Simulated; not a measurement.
# Na2S (Fm-3m): how far a G0W0 gap depends on its settings

How well converged is a G0W0 gap of Na2S built on the antifluorite prototype?

Code: the unnamed code. G0W0, plane waves. Calculated at 0 K for a non-magnetic cell.

1 further run of the same task is left out (it didn't finish).

## Step 1: The system as given

The cell was relaxed beforehand with r2SCAN.

It is cubic, Fm-3m (No. 225); conventional cell a = 6.511 Å, 23.00 Å³ an atom. S has 8 Na at 2.82 Å; Na has 4 S at 2.82 Å.

The structure in full:

```
CELL_PARAMETERS angstrom
0.00000 3.25543 3.25543
3.25543 0.00000 3.25543
3.25543 3.25543 0.00000
ATOMIC_POSITIONS crystal
S 0.00000 0.00000 0.00000
Na 0.25000 0.25000 0.25000
Na 0.75000 0.75000 0.75000
```

## Step 2: From HSE06, 60 empty bands, 80 eV

Contents of input.yaml:

```yaml
crystal:
  lattice:
    - [0.0, 3.2554324741, 3.2554324741]
    - [3.2554324741, 0.0, 3.2554324741]
    - [3.2554324741, 3.2554324741, 0.0]
  atoms:
    - { symbol: S, position: [0.0, 0.0, 0.0] }
    - { symbol: Na, position: [0.25, 0.25, 0.25] }
    - { symbol: Na, position: [0.75, 0.75, 0.75] }
kpoints:
  mp_grid: { grid: [2, 2, 2] }
hamiltonian:
  xc: hse06
scf:
  occupations: { method: fixed }
gw:
  n_empty_bands: 60
  ecut_chi: 80
  qp_bands: [v1, c1]
  qp_kpoints: band_edges
  screening: { model: godby_needs }
```

The run is started by

```
dft run input.yaml --threads 4 --pin off --max-ram 3686MiB --backend cpu --events-out ev --progress --plain --runs-dir out
```

Standard output:

```text
Warning: RAYON_NUM_THREADS=4 ignored (pool sized by the plan → 4); use --threads N
exact exchange: scf.exx.singularity resolves to wigner_seitz, which cuts the screened interaction at the faces of the exchange supercell's Wigner-Seitz cell, so that each pair interacts once, at the shortest of its separations (the periodic images that this leaves out come, for a point-like exchange hole, to about 0.032 eV on a filled level). The cut falls within the interaction's reach, and what an exchange supercell this small leaves in the energy, the band gaps and, where it is computed, the pressure is not bounded here. The exchange supercell (the smallest cell that an SCF of this deck is solved on times the 2×2×2 mesh of the exchange sum) has its nearest image at L = 9.21 Å, 1.91 times the interaction's range 1/ω = 4.81 Å. A denser mesh of the exchange sum (kpoints.mp_grid; where a k-mesh is refused, the cell repeated along its short axes), shrinks what is left. The k-mesh (kpoints.mp_grid) can leave an error of its own, as it does under a semilocal functional: two runs of this structure under PBE, one on that k-mesh and one on a denser one or on the cell repeated (per cell), show about how large it is in the energy; in a metal the hybrid's can be larger than they show. Converge the k-mesh under the hybrid itself. See scf.exx.q_mesh
Engine: dft, x86_64-unknown-linux-gnu
Pseudopotentials: kind: paw
Pseudopotential: S, paw, valence charge 6, recommended cutoff 420 eV (normal), S.paw
Pseudopotential: Na, paw, valence charge 9, recommended cutoff 420 eV (normal), Na.paw
Functional definition: HSE06
  parameter a = 0.25
  parameter omega = 0.11/bohr
  exchange = pbe_x - a*pbe_x_sr(omega) + a*exact_x_sr(omega)
  correlation = pbe_c
davidson cushion auto → on  (no smearing: the cushion is to keep the highest requested band from converging to the state above it; pin scf.eigensolver.cushion to override)
Crystal: 3 atoms, lattice volume = 69.001 Å³
Basis set: ecut = 420 eV, 1363 PW (Γ)
Bands: 16, of which v1, the nominal top of the filled ones, is band 12 counted from 1 (11 counted from 0)
Symmetry: 48 space group operations
Space group: Fm-3m (ITA 225), of the structure as read, at distance tolerance 4.1e-5 Å
k-points: 3 of 8
Non-local potential: S, projectors of the file, l = 0: 2, l = 1: 2, l = 2: 2
Non-local potential: Na, projectors of the file, l = 0: 3, l = 1: 2, l = 2: 1
PAW form: soft (Blöchl's): semilocal exchange-correlation on the pseudo side does not see the compensation charge
PAW frozen core: S, regenerated for the run's functional, and the local potential with it (the file was generated under x = pbe(κ = 0.804, μ = 0.2195149727645171), c = pbe(β = 0.06672455060314922))
PAW frozen core: Na, regenerated for the run's functional, and the local potential with it (the file was generated under x = pbe(κ = 0.804, μ = 0.2195149727645171), c = pbe(β = 0.06672455060314922))
PAW one-centre angular grid: S, 110 points (default); XC on 64 Gauss nodes
PAW one-centre angular grid: Na, 110 points (default); XC on 96 Gauss nodes
Initial density: superposition of atomic densities (neutral atoms: chi_scale 0, normalization atom), corrected by the library's trained network
Initial wavefunctions: pseudopotential atomic-orbital guess
Functional: x = pbe(κ = 0.804, μ = 0.2195149727645171), c = pbe(β = 0.06672455060314922), warm-up for x = pbe(κ = 0.804, μ = 0.2195149727645171) + 0.25 (exact − pbe) at short range (hse, ω = 0.20786987370883472 Å⁻¹), c = pbe(β = 0.06672455060314922); HSE06 as pw.x's `hse` composes it (authors' and Libxc's form: `xc: wpbeh`)
SCF iter   1: F=—  HF=-3877.823140 eV  |F-HF|=—  |Δ(HF+E_count)|=         —  Δρ=3.54e-3  dr2=2.24e-2  ethr=1.77e-3  ⟨swp⟩=10.3  Hψ=220  notcnv=0
preconditioner: auto → none  [insulator: Δε(μ)=2.510 eV  Ē_g=9.593 eV  n_scr=14 (ndim 8)  ℏωp=12.6 eV  f_vac=0.119]
iter 2 solved again at ethr=6.31e-6 eV; its pass at ethr=9.34e-5 eV (dr2=1.51e-3 eV) is discarded
SCF iter   2: F=—  HF=-3877.818000 eV  |F-HF|=—  |Δ(HF+E_count)|=   5.14e-3  Δρ=1.55e-3  dr2=1.50e-3  ethr=6.31e-6  ⟨swp⟩=2.3  Hψ=242  notcnv=0  defer=1
SCF iter   3: F=-3877.818108 eV  HF=-3877.817970 eV  |F-HF|=1.37e-4  |Δ(HF+E_count)|=   3.02e-5  Δρ=6.09e-4  dr2=2.90e-4  ethr=6.25e-6  ⟨swp⟩=3.0  Hψ=125  notcnv=0
SCF 1 stopped early in 3 iterations: F = -3877.818108 eV  dr2 = 2.90e-4
Initial density: handed on by an earlier stage of this run
Initial wavefunctions: those handed on with the density
Functional: x = pbe(κ = 0.804, μ = 0.2195149727645171) + 0.25 (exact − pbe) at short range (hse, ω = 0.20786987370883472 Å⁻¹), c = pbe(β = 0.06672455060314922); HSE06 as pw.x's `hse` composes it (authors' and Libxc's form: `xc: wpbeh`)
Exchange kernel: α = 0.2500, screened, ω = 0.2079 Å⁻¹, Wigner–Seitz truncation, v(0) = 808.1168 eV·Å³, q-mesh 2×2×2, nearest image of the exchange supercell L = 9.21 Å, pair-density grid 18×18×18, without the augmentation charges, whose exchange is taken in its separable form by FFT convolution over the k-point mesh (sized by the pseudopotential files, 27×27×27 at the most), smooth part of the exact exchange by density-matrix convolution
Frozen-core exchange: fock
SCF iter   1: F=—  HF=-3878.855989 eV  |F-HF|=—  |Δ(HF+E_count)|=         —  Δρ=5.47e-3  dr2=1.24e-2  ethr=1.21e-5  ⟨swp⟩=5.0  Hψ=206  notcnv=0
preconditioner: auto → none  [insulator: Δε(μ)=3.512 eV  Ē_g=10.974 eV  n_scr=14 (ndim 8)  ℏωp=12.6 eV  f_vac=0.130]
SCF iter   2: F=—  HF=-3878.849841 eV  |F-HF|=—  |Δ(HF+E_count)|=   6.15e-3  Δρ=1.31e-3  dr2=1.29e-3  ethr=1.21e-5  ⟨swp⟩=3.0  Hψ=144  notcnv=0
SCF iter   3: F=—  HF=-3878.852450 eV  |F-HF|=—  |Δ(HF+E_count)|=   2.61e-3  Δρ=6.41e-4  dr2=2.44e-4  ethr=4.30e-6  ⟨swp⟩=3.0  Hψ=125  notcnv=0
SCF iter   4: F=—  HF=-3878.852393 eV  |F-HF|=—  |Δ(HF+E_count)|=   5.76e-5  Δρ=9.98e-5  dr2=7.24e-6  ethr=9.66e-7  ⟨swp⟩=3.0  Hψ=127  notcnv=0
SCF iter   5: F=-3878.852394 eV  HF=-3878.852394 eV  |F-HF|=3.36e-8  |Δ(HF+E_count)|=   1.23e-6  Δρ=1.04e-5  dr2=9.64e-7  ethr=2.64e-8  ⟨swp⟩=3.3  Hψ=131  notcnv=0
SCF 2 stopped early in 5 iterations: F = -3878.852394 eV  dr2 = 9.64e-7
hybrid outer 1: dexx = +2.843e-3 eV, tail = 1.20e-5 eV
Exchange kernel: α = 0.2500, screened, ω = 0.2079 Å⁻¹, Wigner–Seitz truncation, v(0) = 808.1168 eV·Å³, q-mesh 2×2×2, nearest image of the exchange supercell L = 9.21 Å, pair-density grid 18×18×18, without the augmentation charges, whose exchange is taken in its separable form by FFT convolution over the k-point mesh (sized by the pseudopotential files, 27×27×27 at the most), smooth part of the exact exchange by density-matrix convolution
Frozen-core exchange: fock
SCF iter   1: F=—  HF=-3878.852290 eV  |F-HF|=—  |Δ(HF+E_count)|=         —  Δρ=5.02e-5  dr2=7.93e-7  ethr=2.49e-7  ⟨swp⟩=2.0  Hψ=108  notcnv=0
preconditioner: auto → none  [insulator: Δε(μ)=3.547 eV  Ē_g=10.989 eV  n_scr=14 (ndim 8)  ℏωp=12.6 eV  f_vac=0.141]
iter 2 solved again at ethr=1.37e-10 eV; its pass at ethr=3.12e-9 eV (dr2=3.29e-8 eV) is discarded
SCF iter   2: F=-3878.852289 eV  HF=-3878.852289 eV  |F-HF|=3.29e-8  |Δ(HF+E_count)|=   2.78e-7  Δρ=9.36e-6  dr2=4.47e-8  ethr=1.37e-10  ⟨swp⟩=2.3  Hψ=262  notcnv=0  defer=1
SCF 3 converged in 2 iterations: F = -3878.852289 eV  dr2 = 4.47e-8
hybrid outer 2: dexx = +1.247e-7 eV, tail = 1.43e-7 eV, Δε = 2.75e-3 eV (about 4.29e-4 eV left of the loop's levels)
NSCF: frozen V_eff on 3 k-points
Exchange-term sweep: 0 of 3 (spin, k) points
Exchange-term sweep: 1 of 3 (spin, k) points
Exchange-term sweep: 2 of 3 (spin, k) points
Exchange-term sweep: 3 of 3 (spin, k) points
G₀W₀ screening: q 1/3
G₀W₀ screening: q 2/3
G₀W₀ screening: q 3/3
G₀W₀ self-energy: k 1/3
G₀W₀ self-energy: k 2/3
G₀W₀ self-energy: k 3/3
NSCF: frozen V_eff on 1 k-points
NSCF: frozen V_eff on 1 k-points
hybrid SCF converged: 2 outer / 7 inner (+3 warm-up), last move |dexx| = 1.25e-7 eV, tail = 1.43e-7 eV
Stability not checked: this state was not tested for a lower state beside it, because the functional holds exact exchange (a hybrid, or Hartree-Fock), whose exchange loop this test does not read (fock_operator; see scf.lower_state_search)
Free energy (F): -3878.852289 eV
Frozen-core exchange: fock
Harris-Foulkes:  -3878.852289 eV  (|F-HF|=3.29e-8)
Internal energy: -3878.852289 eV  (E = F + TS)
E sigma→0 (E₀):  -3878.852289 eV
Fermi energy:    1.528883 eV
--- Per-component energies (eV) ---
  E_band       = -502.298235
  E_kinetic    = 351.679760
  E_local      = -2815.994108  (includes V_loc(G=0)·N_el)
  E_nonlocal   = 258.795158
  E_hartree    = 1021.871438
  E_xc         = -142.416802
  E_vxc        = -152.291524  (∫ρ·V_xc dr)
  E_exx        = -97.466802  (= α·E_x^exact, valence–valence)
  E_paw        = -1064.531626  (= ΣΔE_a)
  E_vpaw       = 6.707185  (= ΣTr[D̂ρ^β])
  E_aug_tail   = -0.000041  (compensation charges beyond the density's cutoff)
  E_ewald      = -1390.628094
  E_core_change = -0.161173  (= ΣΔE_core)
  E_smearing   = -0.000000  (= −TS)
  E_closure    = -0.000000  (closes the sum)
  Σ components = -3878.852289   (vs F -3878.852289, Δ=-4.55e-13)
--- Band table (eV) ---
  k-point 0: bands = ["-52.9268", "-52.9149", "-23.1220", "-23.1220", "-23.1220", "-23.0699", "-23.0699", "-23.0699", "-9.5949", "1.5289", "1.5289", "1.5289", "5.0766", "10.4292"]
  k-point 1: bands = ["-52.9207", "-52.9207", "-23.1057", "-23.1000", "-23.0982", "-23.0982", "-23.0959", "-23.0959", "-9.3181", "-0.2181", "1.3847", "1.3847", "7.4527", "9.1504"]
  k-point 2: bands = ["-52.9227", "-52.9187", "-23.1490", "-23.1341", "-23.1341", "-23.0627", "-23.0627", "-23.0564", "-9.2314", "-0.0365", "1.0285", "1.0285", "6.2960", "8.6565"]
  guard bands above this table: 2 of the run's 16 bands. The solve was not asked for them (output.publish_guard_bands: true or output.eigenvalues: true publishes all)
--- G₀W₀: ω_p = 21.8995 eV, 8 q-points, 60 empty bands' worth ---
  eigenvalues of the whole cell's RPA ε∞ on this k-mesh (on a slab, of 1 + 4πα/V) = 3.9149, 3.9149, 3.9149; static W/v taken at q = 0 is 0.255435
  GN-PPA: 25014/99793 pairs with Re ω̃² < 0 across q-mesh
  gw.qp_kpoints: band_edges: 3 of 3 stored k-points solved, in 1 pass; an edge of the gap read off the rows below is read off those points alone
    ik  band        ε_KS         Σx   Σc(E_QP)       V_xc       Z   E_QP_lin       E_QP  E_QP is
     0    12      1.5289   -17.6936     2.4662   -14.7385  0.7956     1.0378     1.0400  root
     0    13      5.0766    -4.2506    -3.2480    -7.8264  0.8312     5.4054     5.4045  root
     1    12      1.3847   -17.6594     2.4705   -14.6825  0.7956     0.8760     0.8783  root
     1    13      7.4527    -4.3490    -3.4135    -8.2672  0.8308     7.9606     7.9574  root
     2    12      1.0285   -17.3096     2.4625   -14.2837  0.7958     0.4622     0.4651  root
     2    13      6.2960    -2.7578    -3.1440    -6.0415  0.8347     6.4358     6.4356  root
```

It took 5.2 s on 4 threads of an x86-64 CPU, shared host; peak memory 0.53 GiB.

On its 2×2×2 mesh the gap goes from 3.55 eV (HSE06) to 4.36 eV, a shift of +0.81 eV, with 60 empty bands and a screening cutoff of 80 eV. The renormalisation factors Z of the two edge bands lie between 0.80 and 0.83.

## Step 3: From PBE, 60 empty bands, 80 eV, plasmon_pole_fit_frequency 5

input.yaml, as its differences from that of step 2:

```diff
@@ -12,3 +12,3 @@
 hamiltonian:
-  xc: hse06
+  xc: pbe
 scf:
@@ -21 +21,2 @@
   screening: { model: godby_needs }
+  plasmon_pole_fit_frequency: 5
```

The run is started by

```
dft run input.yaml --threads 4 --pin off --max-ram 3686MiB --backend cpu --events-out ev --progress --plain --runs-dir out
```

Standard output, cut to the lines that bear on the results:

```text
Warning: RAYON_NUM_THREADS=4 ignored (pool sized by the plan → 4); use --threads N
[...]
[... 3 set-up lines as earlier in the session ...]
Functional definition: PBE
[...]
Crystal: 3 atoms, lattice volume = 69.001 Å³
Basis set: ecut = 420 eV, 1363 PW (Γ)
Bands: 16, of which v1, the nominal top of the filled ones, is band 12 counted from 1 (11 counted from 0)
[... 2 set-up lines as earlier in the session ...]
k-points: 3 of 8
[...]
SCF iter   1: F=—  HF=-3877.827945 eV  |F-HF|=—  |Δ(HF+E_count)|=         —  Δρ=3.94e-3  dr2=2.71e-2  ethr=1.77e-3  ⟨swp⟩=4.0  Hψ=199  notcnv=0  defer=4
[...]
--- G₀W₀: ω_p = 5.0000 eV, 8 q-points, 60 empty bands' worth ---
  eigenvalues of the whole cell's RPA ε∞ on this k-mesh (on a slab, of 1 + 4πα/V) = 5.7826, 5.7826, 5.7826; static W/v taken at q = 0 is 0.172932
  GN-PPA: 24994/99793 pairs with Re ω̃² < 0 across q-mesh
  gw.qp_kpoints: band_edges: 3 of 3 stored k-points solved, in 1 pass; an edge of the gap read off the rows below is read off those points alone
    ik  band        ε_KS         Σx   Σc(E_QP)       V_xc       Z   E_QP_lin       E_QP  E_QP is
     0    12      2.3137   -17.7154     2.9857   -13.9834  0.7252     1.5574     1.5675  root
     0    13      4.7613    -4.4670    -3.4421    -8.3407  0.7633     5.1962     5.1929  root
     1    12      2.1760   -17.6827     2.9969   -13.9203  0.7246     1.3991     1.4105  root
     1    13      7.0370    -4.5234    -3.6843    -8.8349  0.7760     7.6809     7.6642  root
     2    12      1.8339   -17.3093     3.0048   -13.4805  0.7257     0.9917     1.0100  root
     2    13      6.0725    -2.9292    -3.3161    -6.4434  0.7662     6.2712     6.2705  root
```

Run time: 0.79 s. Hardware: 4 threads of an x86-64 CPU, shared host; peak memory 0.42 GiB.

With 60 empty bands and 80 eV for the screening, the 2×2×2 mesh shows 2.45 eV for PBE and 3.63 eV for the quasiparticles (+1.18 eV). The renormalisation factors Z of the two edge bands lie between 0.72 and 0.78.

## Step 4: From LDA, 8 empty bands, 80 eV

input.yaml, as its differences from that of step 3:

```diff
@@ -12,3 +12,3 @@
 hamiltonian:
-  xc: pbe
+  xc: lda
 scf:
@@ -16,3 +16,3 @@
 gw:
-  n_empty_bands: 60
+  n_empty_bands: 8
   ecut_chi: 80
@@ -20,3 +20,2 @@
   qp_kpoints: band_edges
-  screening: { model: godby_needs }
-  plasmon_pole_fit_frequency: 5
+  screening: { model: contour_deformation }
```

The run is started by

```
dft run input.yaml --threads 4 --pin off --max-ram 3686MiB --backend cpu --events-out ev --progress --plain --runs-dir out
```

Standard output, cut to the lines that bear on the results:

```text
Warning: RAYON_NUM_THREADS=4 ignored (pool sized by the plan → 4); use --threads N
[...]
[... 3 set-up lines as earlier in the session ...]
Functional definition: SPW92
[...]
Crystal: 3 atoms, lattice volume = 69.001 Å³
Basis set: ecut = 420 eV, 1363 PW (Γ)
Bands: 16, of which v1, the nominal top of the filled ones, is band 12 counted from 1 (11 counted from 0)
[... 2 set-up lines as earlier in the session ...]
k-points: 3 of 8
[...]
SCF iter   1: F=—  HF=-3805.709181 eV  |F-HF|=—  |Δ(HF+E_count)|=         —  Δρ=6.92e-3  dr2=1.79e-2  ethr=1.77e-3  ⟨swp⟩=4.3  Hψ=203  notcnv=0  defer=4
[...]
  bands read: the sum over 20 bands ends inside a degenerate multiplet in 3 slots, whose members it reads at an even weight; the widest, k=0: bands 19 to 21 (counted from 1) at 2/3 each
  gw.qp_kpoints: band_edges: 3 of 3 stored k-points solved, in 1 pass; an edge of the gap read off the rows below is read off those points alone
  `?` marks the rows in doubt; gw_qp.tsv's column doubts and the gw_qp event give each row's grounds
    ik  band        ε_KS         Σx   Σc(E_QP)       V_xc       Z   E_QP_lin       E_QP  E_QP is
     0    12      2.0707   -17.6739     3.4974   -14.1091  0.7246     2.0031     2.0033  root
     0    13      4.2124    -4.5886    -3.2215    -8.9470  0.7641     5.4069     5.3492  root
     1    12      1.9263   -17.6389     3.4757   -14.0506  0.7235     1.8133     1.8137  root
     1    13      6.5042    -4.6058    -3.3239    -9.3855  0.7686     8.0776     7.9600  root ?
     2    12      1.5668   -17.2426     3.4264   -13.6097  0.7221     1.3589     1.3604  root
     2    13      5.5508    -2.9666    -3.0836    -6.9748  0.7679     6.5111     6.4754  root
```

It took 0.65 s on 4 threads of an x86-64 CPU, shared host; peak memory 0.41 GiB.

The run ends with 3.35 eV on its mesh, which is not to be quoted. So few empty bands can't build the screening or the self-energy.

## Step 5: From PBE, 120 empty bands, 150 eV

input.yaml, as its differences from that of step 4:

```diff
@@ -12,3 +12,3 @@
 hamiltonian:
-  xc: lda
+  xc: pbe
 scf:
@@ -16,4 +16,4 @@
 gw:
-  n_empty_bands: 8
-  ecut_chi: 80
+  n_empty_bands: 120
+  ecut_chi: 150
   qp_bands: [v1, c1]
```

The run is started by

```
dft run input.yaml --threads 4 --pin off --max-ram 3686MiB --backend cpu --events-out ev --progress --plain --runs-dir out
```

Standard output, cut to the lines that bear on the results:

```text
Warning: RAYON_NUM_THREADS=4 ignored (pool sized by the plan → 4); use --threads N
[...]
[... 4 set-up lines as earlier in the session ...]
[...]
Crystal: 3 atoms, lattice volume = 69.001 Å³
Basis set: ecut = 420 eV, 1363 PW (Γ)
Bands: 16, of which v1, the nominal top of the filled ones, is band 12 counted from 1 (11 counted from 0)
[... 2 set-up lines as earlier in the session ...]
k-points: 3 of 8
[...]
SCF iter   1: F=—  HF=-3877.827945 eV  |F-HF|=—  |Δ(HF+E_count)|=         —  Δρ=3.94e-3  dr2=2.71e-2  ethr=1.77e-3  ⟨swp⟩=4.0  Hψ=199  notcnv=0  defer=4
[...]
--- G₀W₀: contour deformation, 6 samples at zero and on the imaginary axis and 1 off it, 8 q-points, 120 empty bands' worth ---
  eigenvalues of the whole cell's RPA ε∞ on this k-mesh (on a slab, of 1 + 4πα/V) = 5.7881, 5.7881, 5.7881; static W/v taken at q = 0 is 0.172767
  gw.qp_kpoints: band_edges: 3 of 3 stored k-points solved, in 1 pass; an edge of the gap read off the rows below is read off those points alone
    ik  band        ε_KS         Σx   Σc(E_QP)       V_xc       Z   E_QP_lin       E_QP  E_QP is
     0    12      2.3137   -17.7154     2.7089   -13.9834  0.7246     1.2530     1.2907  root
     0    13      4.7613    -4.4670    -3.6197    -8.3407  0.7683     5.0171     5.0154  root
     1    12      2.1760   -17.6827     2.7284   -13.9203  0.7243     1.1031     1.1420  root
     1    13      7.0370    -4.5234    -3.8508    -8.8349  0.7668     7.5040     7.4977  root
     2    12      1.8339   -17.3093     2.7555   -13.4805  0.7243     0.7176     0.7606  root
     2    13      6.0725    -2.9292    -3.4513    -6.4434  0.7715     6.1354     6.1353  root
```

Wall time 1.4 s (4 threads of an x86-64 CPU, shared host); peak memory 0.49 GiB.

On its 2×2×2 mesh the gap goes from 2.45 eV (PBE) to 3.72 eV, a shift of +1.27 eV, with 120 empty bands and a screening cutoff of 150 eV. The renormalisation factors Z of the two edge bands lie between 0.72 and 0.77.

## Step 6: All runs side by side

| start | potentials | frequencies | empty bands | cutoff (eV) | mesh | Kohn-Sham gap (eV) | G0W0 gap (eV) |
| --- | --- | --- | --- | --- | --- | --- | --- |
| HSE06 | PAW | pole | 60 | 80 | 2×2×2 | 3.55 | 4.36 |
| PBE | PAW | pole at 5 eV | 60 | 80 | 2×2×2 | 2.45 | 3.63 |
| PBE | PAW | full | 120 | 150 | 2×2×2 | 2.45 | 3.72 |

Gaps are those on each run's own mesh. Runs that failed or were set aside have no row.

What this shows: Over the runs in the table the G0W0 gap on the mesh spans 3.63 to 4.36 eV, and the shift from the starting levels +0.82 to +1.28 eV; where more than one setting differs between two runs, no single one explains their difference. G0W0 values are finite-basis, finite-mesh values.
